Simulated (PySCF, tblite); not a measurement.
# C₅H₁₄O₂Si: Lewis adducts, part 2 of 4

tblite 0.8.0 and PySCF 2.14.0. Atoms count from 0. The steps go on from the part before.

## Step 8: Single point (C5H14O2Si): wB97X-D3(BJ)/ma-def2-SVP

Geometry: PBE0-D3(BJ)/ma-def2-SVP.

The job: settings as JSON, then the geometry in Å.

```
{"job": {"kind": "sp", "xc": "wB97X", "basis": "ma-def2-SVP", "d3": "d3bj", "grid": 2}, "charge": 0, "multiplicity": 1}
C      3.080408    -0.412788     1.749608
C      1.939508    -0.636331     0.785097
O      1.461378     0.607383     0.321765
Si     0.209561     0.795184    -0.750100
C     -0.115778     2.615706    -0.898928
O     -1.092853    -0.043471    -0.128137
C     -2.193697    -0.532115    -0.853940
C     -2.879018    -1.630296    -0.073440
H      3.906802     0.122744     1.258891
H      2.746336     0.187794     2.608768
H      3.463280    -1.374172     2.125619
H      1.120908    -1.189884     1.280126
H      2.278929    -1.254708    -0.068794
H      0.539255     0.165073    -2.070717
H     -0.980131     2.806053    -1.554435
H     -0.330683     3.043406     0.092176
H      0.756755     3.137728    -1.320639
H     -1.867644    -0.916252    -1.840788
H     -2.908868     0.289563    -1.051913
H     -3.751065    -2.013593    -0.625563
H     -2.187356    -2.466843     0.107448
H     -3.222849    -1.254460     0.901748
```

Standard output:

```text
coarse grid: 17912 points
cycle   1  E = -638.5839408266  dE =  8.588e-01  |g| = 8.289e-01  |ddm| = 4.670e+00
cycle   2  E = -638.5774022264  dE =  6.539e-03  |g| = 9.035e-01  |ddm| = 1.743e+00
cycle   3  E = -638.7238815292  dE = -1.465e-01  |g| = 5.735e-02  |ddm| = 8.610e-01
cycle   4  E = -638.7246755274  dE = -7.940e-04  |g| = 2.401e-02  |ddm| = 1.102e-01
cycle   5  E = -638.7248264045  dE = -1.509e-04  |g| = 4.473e-03  |ddm| = 3.415e-02
cycle   6  E = -638.7248321566  dE = -5.752e-06  |g| = 8.498e-04  |ddm| = 9.290e-03
final grid: 165592 points
cycle   7  E = -638.8249345849  dE = -2.667e-05  |g| = 7.316e-03  |ddm| = 3.479e-02
cycle   8  E = -638.8249330233  dE =  1.562e-06  |g| = 8.188e-03  |ddm| = 1.208e-02
cycle   9  E = -638.8249448544  dE = -1.183e-05  |g| = 3.202e-04  |ddm| = 6.280e-03
cycle  10  E = -638.8249448784  dE = -2.406e-08  |g| = 1.665e-04  |ddm| = 6.288e-04
cycle  11  E = -638.8249448856  dE = -7.187e-09  |g| = 2.177e-05  |ddm| = 2.579e-04
converged SCF energy = -638.8249448856
```

Run time: 18 s. Hardware: 1 thread of Arm Neoverse V2, shared host; peak memory 1 GiB.

## Step 9: Single point (C5H14O2Si): wB97X-D3(BJ)/ma-def2-SVP in dichloromethane

Geometry: PBE0-D3(BJ)/ma-def2-SVP.

Settings changed since step 8:

```diff
@@ -1,2 +1,2 @@
-{"job": {"kind": "sp", "xc": "wB97X", "basis": "ma-def2-SVP", "d3": "d3bj", "grid": 2}, "charge": 0, "multiplicity": 1}
+{"job": {"kind": "sp", "xc": "wB97X", "basis": "ma-def2-SVP", "d3": "d3bj", "grid": 2, "solvent": "dichloromethane"}, "charge": 0, "multiplicity": 1}
 C      3.080408    -0.412788     1.749608
```

Standard output:

```text
final grid: 165592 points
cycle   1  E = -638.8305608947  dE = -5.157e-04  |g| = 1.412e-02  |ddm| = 2.128e-01
cycle   2  E = -638.8305951229  dE = -3.423e-05  |g| = 1.272e-02  |ddm| = 3.932e-02
cycle   3  E = -638.8306250744  dE = -2.995e-05  |g| = 2.048e-03  |ddm| = 1.250e-02
cycle   4  E = -638.8306271415  dE = -2.067e-06  |g| = 7.084e-04  |ddm| = 7.312e-03
cycle   5  E = -638.8306273830  dE = -2.415e-07  |g| = 2.018e-04  |ddm| = 2.688e-03
cycle   6  E = -638.8306273975  dE = -1.454e-08  |g| = 3.333e-05  |ddm| = 4.875e-04
cycle   7  E = -638.8306273982  dE = -7.228e-10  |g| = 1.650e-05  |ddm| = 2.163e-04
converged SCF energy = -638.8306273982
```

Run time: 20 s. Hardware: 1 thread of Arm Neoverse V2, shared host; peak memory 1.4 GiB.

## Step 10: Optimising the geometry with GFN2-xTB

This step treats C₅H₁₄FO₂Si−, `CCO[SiH-](C)(F)OCC`.

The job: settings as JSON, then the geometry in Å.

```
{"job": {"kind": "relax", "xc": "GFN2-xTB", "basis": "xTB"}, "charge": -1, "multiplicity": 1}
C      3.096700    -0.418900     1.744300
C      1.928800    -0.627700     0.762100
O      1.478800     0.599800     0.325000
Si     0.207100     0.809800    -0.770700
C     -0.119000     2.611900    -0.887600
O     -1.103900    -0.045200    -0.136900
C     -2.193300    -0.526300    -0.864900
C     -2.867600    -1.621300    -0.068400
H      3.915800     0.115900     1.257700
H      2.737000     0.185100     2.614100
H      3.456400    -1.378100     2.118700
H      1.112500    -1.196600     1.280000
H      2.267800    -1.252400    -0.052200
H      0.546700     0.163200    -2.079600
H     -0.987600     2.823000    -1.553900
H     -0.337100     3.045300     0.113200
H      0.758000     3.143900    -1.317600
H     -1.871200    -0.927700    -1.844300
H     -2.911000     0.295400    -1.043500
H     -3.741800    -2.010700    -0.616700
H     -2.194900    -2.454300     0.112600
H     -3.225800    -1.249600     0.901000
F     -0.354900     1.413400     0.826300
```

Standard output:

```text
step      E/eV     max force
  0    -888.44233    5.351
  1    -889.55945    3.291
  2    -890.31445    1.736
  3    -890.72001    1.045
  4    -890.88084    0.867
  5    -890.96406    0.737
  6    -891.04529    0.592
  7    -891.12073    0.605
  8    -891.18041    0.579
  9    -891.22184    0.502
 10    -891.25642    0.387
 11    -891.27998    0.294
 12    -891.29430    0.311
 13    -891.30358    0.261
 14    -891.31052    0.201
 15    -891.31685    0.194
 16    -891.32435    0.233
 17    -891.33291    0.226
 18    -891.34121    0.193
 19    -891.34807    0.170
 20    -891.35383    0.174
 21    -891.35869    0.204
 22    -891.36254    0.218
 23    -891.36647    0.212
 24    -891.37184    0.202
 25    -891.37908    0.226
 26    -891.38695    0.194
 27    -891.39272    0.141
 28    -891.39540    0.095
 29    -891.39683    0.082
 30    -891.39839    0.092
 31    -891.39997    0.095
 32    -891.40136    0.079
 33    -891.40270    0.082
 34    -891.40443    0.109
 35    -891.40685    0.141
 36    -891.40973    0.158
 37    -891.41258    0.142
 38    -891.41536    0.119
 39    -891.41830    0.106
 40    -891.42118    0.097
 41    -891.42328    0.083
 42    -891.42461    0.076
 43    -891.42582    0.078
 44    -891.42738    0.085
 45    -891.42910    0.098
 46    -891.43049    0.099
 47    -891.43152    0.095
 48    -891.43252    0.105
 49    -891.43376    0.093
 50    -891.43504    0.085
 51    -891.43613    0.088
 52    -891.43705    0.071
 53    -891.43794    0.062
 54    -891.43867    0.073
 55    -891.43929    0.059
 56    -891.43980    0.049
 57    -891.44046    0.049
 58    -891.44118    0.077
 59    -891.44245    0.109
 60    -891.44396    0.118
 61    -891.44600    0.100
 62    -891.44860    0.113
 63    -891.45194    0.108
 64    -891.45553    0.124
 65    -891.45908    0.126
 66    -891.46315    0.169
 67    -891.46846    0.176
 68    -891.47288    0.253
 69    -891.47213    0.263
 70    -891.48219    0.149
 71    -891.48551    0.136
 72    -891.49004    0.146
 73    -891.49333    0.126
 74    -891.49792    0.171
 75    -891.50155    0.189
 76    -891.50428    0.147
 77    -891.50805    0.143
 78    -891.51180    0.125
 79    -891.51462    0.086
 80    -891.51620    0.084
 81    -891.51745    0.087
 82    -891.51847    0.071
 83    -891.51981    0.067
 84    -891.52120    0.076
 85    -891.52282    0.092
 86    -891.52474    0.095
 87    -891.52681    0.084
 88    -891.52875    0.080
 89    -891.53052    0.088
 90    -891.53245    0.095
 91    -891.53494    0.101
 92    -891.53788    0.109
 93    -891.54068    0.168
 94    -891.54287    0.126
 95    -891.54527    0.110
 96    -891.54733    0.093
 97    -891.54896    0.081
 98    -891.55056    0.075
 99    -891.55218    0.084
100    -891.55420    0.084
101    -891.55688    0.113
102    -891.56046    0.129
103    -891.56504    0.130
104    -891.57016    0.143
105    -891.57525    0.156
106    -891.57917    0.146
107    -891.58229    0.219
108    -891.58660    0.137
109    -891.59362    0.184
110    -891.59935    0.238
111    -891.60677    0.201
112    -891.61225    0.111
113    -891.61432    0.184
114    -891.61598    0.126
115    -891.61709    0.106
116    -891.61986    0.138
117    -891.62179    0.158
118    -891.62465    0.208
119    -891.62729    0.131
120    -891.62974    0.157
121    -891.63240    0.112
122    -891.63504    0.151
123    -891.63765    0.192
124    -891.64000    0.148
125    -891.64261    0.082
126    -891.64442    0.100
127    -891.64630    0.108
128    -891.64851    0.108
129    -891.65049    0.105
130    -891.65188    0.129
131    -891.65274    0.112
132    -891.65431    0.090
133    -891.65573    0.061
134    -891.65715    0.072
135    -891.65830    0.084
136    -891.65953    0.085
137    -891.66068    0.071
138    -891.66194    0.072
139    -891.66296    0.076
140    -891.66386    0.087
141    -891.66470    0.059
142    -891.66573    0.073
143    -891.66670    0.061
144    -891.66775    0.066
145    -891.66860    0.056
146    -891.66939    0.050
147    -891.67022    0.049
148    -891.67120    0.054
149    -891.67217    0.072
150    -891.67304    0.061
151    -891.67376    0.052
152    -891.67443    0.043
153    -891.67501    0.053
154    -891.67555    0.052
155    -891.67593    0.037
156    -891.67624    0.040
157    -891.67653    0.037
158    -891.67681    0.047
159    -891.67706    0.041
160    -891.67728    0.034
161    -891.67754    0.037
162    -891.67786    0.041
163    -891.67827    0.045
164    -891.67881    0.059
165    -891.67952    0.068
166    -891.68043    0.071
167    -891.68159    0.108
168    -891.68306    0.132
169    -891.68476    0.150
170    -891.68666    0.098
171    -891.68832    0.086
172    -891.68972    0.103
173    -891.69046    0.089
174    -891.69142    0.068
175    -891.69259    0.058
176    -891.69357    0.056
177    -891.69425    0.046
178    -891.69459    0.059
179    -891.69490    0.033
180    -891.69515    0.027
181    -891.69549    0.031
182    -891.69566    0.031
183    -891.69602    0.033
184    -891.69634    0.035
185    -891.69668    0.040
186    -891.69703    0.047
187    -891.69729    0.045
188    -891.69782    0.040
189    -891.69835    0.043
190    -891.69902    0.050
191    -891.69948    0.058
192    -891.70000    0.043
193    -891.70055    0.056
194    -891.70109    0.060
195    -891.70152    0.059
196    -891.70203    0.054
197    -891.70249    0.048
198    -891.70293    0.042
199    -891.70341    0.049
200    -891.70412    0.063
201    -891.70464    0.057
202    -891.70498    0.041
203    -891.70523    0.020
204    -891.70538    0.020
205    -891.70548    0.019
206    -891.70555    0.015
207    -891.70560    0.012
208    -891.70563    0.010
```

Step by step: (not every step is listed)

| step | energy from step 0 (eV) | largest force (eV/Å) |
| --- | --- | --- |
| 0 | 0.0000 | 5.3513 |
| 1 | -1.1171 | 3.2912 |
| 2 | -1.8721 | 1.7357 |
| 3 | -2.2777 | 1.0450 |
| 4 | -2.4385 | 0.8675 |
| 5 | -2.5217 | 0.7368 |
| 6 | -2.6030 | 0.5920 |
| 7 | -2.6784 | 0.6052 |
| 8 | -2.7381 | 0.5791 |
| 27 | -2.9504 | 0.1414 |
| 46 | -2.9882 | 0.0993 |
| 65 | -3.0168 | 0.1256 |
| 84 | -3.0789 | 0.0758 |
| 103 | -3.1227 | 0.1305 |
| 122 | -3.1927 | 0.1513 |
| 141 | -3.2224 | 0.0594 |
| 160 | -3.2350 | 0.0341 |
| 179 | -3.2526 | 0.0327 |
| 198 | -3.2606 | 0.0422 |
| 203 | -3.2629 | 0.0202 |
| 204 | -3.2631 | 0.0195 |
| 205 | -3.2631 | 0.0192 |
| 206 | -3.2632 | 0.0145 |
| 207 | -3.2633 | 0.0118 |
| 208 | -3.2633 | 0.0098 |

Distances of close pairs at the start and the end, largest changes first:

| bond | before (Å) | after (Å) | change (Å) |
| --- | --- | --- | --- |
| Si3–C4 | 1.835 | 1.929 | +0.094 |
| Si3–F22 | 1.797 | 1.738 | -0.059 |
| Si3–H13 | 1.499 | 1.557 | +0.058 |
| C0–H9 | 1.118 | 1.085 | -0.034 |
| C4–H14 | 1.115 | 1.086 | -0.029 |
| C4–H15 | 1.112 | 1.085 | -0.027 |
| O5–C6 | 1.396 | 1.370 | -0.026 |
| C4–H16 | 1.112 | 1.087 | -0.026 |

The end geometry stands in the next job.

## Step 11: Harmonic vibrations with GFN2-xTB

The job: settings as JSON, then the geometry in Å.

```
{"job": {"kind": "ir", "xc": "GFN2-xTB", "basis": "xTB"}, "charge": -1, "multiplicity": 1}
C      2.896578     0.170971     1.198328
C      1.760635    -0.850133     1.191056
O      0.932667    -0.684463     0.098328
Si    -0.158158     0.575977    -0.117323
C      0.448318     2.350002    -0.570358
O     -1.812108     0.369209     0.109378
C     -2.624673    -0.250392    -0.803172
C     -2.553609    -1.773559    -0.681365
H      3.461375     0.098398     0.271086
H      2.459808     1.161996     1.258532
H      3.562997     0.008371     2.045001
H      1.198351    -0.761062     2.128910
H      2.179805    -1.869861     1.137338
H     -0.162089     0.107072    -1.601545
H     -0.195675     2.798859    -1.321059
H      0.471589     3.015921     0.286482
H      1.451228     2.309750    -0.986398
H     -2.343246     0.030475    -1.831187
H     -3.658513     0.091210    -0.627341
H     -3.198831    -2.257686    -1.414124
H     -1.520925    -2.068137    -0.840355
H     -2.849175    -2.076588     0.320359
F     -0.148891     1.001558     1.567862
```

Standard output:

```text
mode    cm-1     km/mol
  1      23.8      3.83
  2      51.2      2.76
  3      55.3      0.38
  4      78.8      0.56
  5      98.8      0.24
  6     133.0      0.34
  7     141.3      0.92
  8     191.7      2.12
  9     202.0      0.53
 10     251.0      2.61
 11     288.2      4.85
 12     305.6      7.43
 13     340.2     11.16
 14     388.0     18.54
 15     447.9      8.17
 16     459.6     13.27
 17     500.8     91.56
 18     574.3     99.79
 19     679.2    155.86
 20     722.4    167.28
 21     805.7    149.13
 22     822.9     95.45
 23     825.8     62.10
 24     831.6      3.69
 25     934.4    237.66
 26     954.8      7.15
 27     958.4    101.23
 28     986.2    218.45
 29    1076.9     14.51
 30    1081.1     27.69
 31    1143.6    198.58
 32    1163.9     39.65
 33    1169.0     42.35
 34    1175.0    122.86
 35    1275.4      1.87
 36    1282.5      3.69
 37    1343.6     14.71
 38    1349.3     11.92
 39    1376.2      5.75
 40    1379.0     10.85
 41    1382.8      4.33
 42    1480.0      2.28
 43    1482.0      1.37
 44    1489.1      9.86
 45    1494.3      7.35
 46    1504.9      0.91
 47    1505.3      1.56
 48    1538.4      3.08
 49    1542.3      9.73
 50    1579.7    559.69
 51    2799.6    113.48
 52    2805.8    162.41
 53    2834.7    141.26
 54    2888.8     67.12
 55    2988.5    127.15
 56    2990.2     79.37
 57    3017.0     92.05
 58    3020.0     86.76
 59    3024.7    113.05
 60    3027.7     65.29
 61    3033.8     48.37
 62    3060.2     20.53
 63    3072.4     16.16
ZPE 487.063  H(298)-E 524.284  G(298)-E 386.265 kJ/mol  S 462.92 J/(mol K)
```

Which atoms move in the most intense modes:

| cm⁻¹ | km/mol | atoms |
| --- | --- | --- |
| 679 | 155.9 | Si3 34 %, O5 16 %, O2 13 %, H16 11 % |
| 722 | 167.3 | Si3 45 %, C4 31 % |
| 806 | 149.1 | H16 34 %, H14 20 %, Si3 14 %, C4 13 % |
| 934 | 237.7 | H13 48 %, H10 11 % |
| 986 | 218.4 | H13 80 % |
| 1144 | 198.6 | C1 39 %, O2 30 % |
| 1580 | 559.7 | H13 94 % |
| 2806 | 162.4 | H12 90 % |

## Step 12: Geometry optimisation at PBE0-D3(BJ)/ma-def2-SVP

This step treats C5H14FO2Si−, `CCO[SiH-](C)(F)OCC`.

Settings changed since step 11:

```diff
@@ -1,2 +1,2 @@
-{"job": {"kind": "ir", "xc": "GFN2-xTB", "basis": "xTB"}, "charge": -1, "multiplicity": 1}
+{"job": {"xc": "PBE0", "basis": "ma-def2-SVP", "d3": "d3bj", "grid": 1, "kind": "geom"}, "charge": -1, "multiplicity": 1}
 C      2.896578     0.170971     1.198328
```

Standard output:

```text
step   0  E = -737.88085738  max force = 0.026638
step   1  E = -737.88814546  max force = 0.005214
step   2  E = -737.88863601  max force = 0.001762
step   3  E = -737.88870725  max force = 0.000541
step   4  E = -737.88873042  max force = 0.000456
step   5  E = -737.88873471  max force = 0.000230
optimisation converged
```

Run time: 2.9 min. Hardware: 1 thread of Arm Neoverse V2, shared host; peak memory 1.1 GiB.

Along the way:

| step | energy from step 0 (eV) | largest force component (eV/Å) |
| --- | --- | --- |
| 0 | 0.0000 | 1.3698 |
| 1 | -0.1983 | 0.2681 |
| 2 | -0.2117 | 0.0906 |
| 3 | -0.2136 | 0.0278 |
| 4 | -0.2142 | 0.0234 |
| 5 | -0.2144 | 0.0118 |

Distances of close pairs at the start and the end, largest changes first:

| bond | before (Å) | after (Å) | change (Å) |
| --- | --- | --- | --- |
| Si3–O5 | 1.682 | 1.741 | +0.059 |
| O2–Si3 | 1.681 | 1.737 | +0.056 |
| C4–H16 | 1.087 | 1.104 | +0.018 |
| C4–H14 | 1.086 | 1.104 | +0.017 |
| C4–H15 | 1.085 | 1.102 | +0.016 |
| C7–H20 | 1.086 | 1.101 | +0.016 |
| C0–H9 | 1.085 | 1.100 | +0.016 |
| C7–H19 | 1.090 | 1.105 | +0.015 |

The final coordinates are the input of the step that follows.

| at the end point | value |
| --- | --- |
| point group (found at 0.08 Å tolerance) | C1 |
| rotational constants (GHz, main isotopes) | 2.057, 0.817, 0.691 |

## Step 13: Single point (C₅H₁₄FO₂Si−): wB97X-D3(BJ)/ma-def2-SVP

Geometry: PBE0-D3(BJ)/ma-def2-SVP.

The job: settings as JSON, then the geometry in Å.

```
{"job": {"kind": "sp", "xc": "wB97X", "basis": "ma-def2-SVP", "d3": "d3bj", "grid": 2}, "charge": -1, "multiplicity": 1}
C      2.993012     0.169009     1.400712
C      1.849930    -0.823647     1.247171
O      1.102713    -0.605328     0.096032
Si    -0.121903     0.601843    -0.148647
C      0.430982     2.358396    -0.673180
O     -1.820812     0.308632     0.095499
C     -2.640600    -0.255070    -0.865341
C     -2.723174    -1.768570    -0.729787
H      3.640241     0.155870     0.508335
H      2.591102     1.186073     1.522919
H      3.611743    -0.069751     2.283888
H      1.217506    -0.781538     2.153338
H      2.269381    -1.849676     1.186695
H     -0.218049     0.094418    -1.618049
H     -0.279795     2.749286    -1.421418
H      0.516566     3.078559     0.156091
H      1.409449     2.272774    -1.177933
H     -2.289999    -0.014075    -1.891718
H     -3.656528     0.180654    -0.762786
H     -3.422776    -2.203299    -1.465778
H     -1.726330    -2.209269    -0.888892
H     -3.058973    -2.046801     0.282158
F     -0.064487     1.022410     1.545316
```

Standard output:

```text
coarse grid: 18992 points
cycle   1  E = -738.3500787522  dE =  7.896e-01  |g| = 1.014e+00  |ddm| = 5.102e+00
cycle   2  E = -738.3409841114  dE =  9.095e-03  |g| = 1.130e+00  |ddm| = 2.890e+00
cycle   3  E = -738.5622453757  dE = -2.213e-01  |g| = 6.056e-02  |ddm| = 1.270e+00
cycle   4  E = -738.5631081846  dE = -8.628e-04  |g| = 3.187e-02  |ddm| = 1.412e-01
cycle   5  E = -738.5633464214  dE = -2.382e-04  |g| = 9.073e-03  |ddm| = 5.455e-02
cycle   6  E = -738.5633628047  dE = -1.638e-05  |g| = 3.268e-03  |ddm| = 1.820e-02
cycle   7  E = -738.5633650638  dE = -2.259e-06  |g| = 5.080e-04  |ddm| = 6.367e-03
final grid: 177200 points
cycle   8  E = -738.6785042232  dE = -3.251e-05  |g| = 8.226e-03  |ddm| = 4.728e-02
cycle   9  E = -738.6785010862  dE =  3.137e-06  |g| = 9.545e-03  |ddm| = 1.545e-02
cycle  10  E = -738.6785166236  dE = -1.554e-05  |g| = 3.479e-04  |ddm| = 7.617e-03
cycle  11  E = -738.6785166556  dE = -3.201e-08  |g| = 1.901e-04  |ddm| = 1.182e-03
cycle  12  E = -738.6785166658  dE = -1.023e-08  |g| = 2.716e-05  |ddm| = 4.799e-04
cycle  13  E = -738.6785166662  dE = -3.206e-10  |g| = 1.671e-05  |ddm| = 1.503e-04
converged SCF energy = -738.6785166662
```

Wall time 25 s (1 thread of Arm Neoverse V2, shared host); peak memory 1.1 GiB.

(Continued in part 3 of 4.)
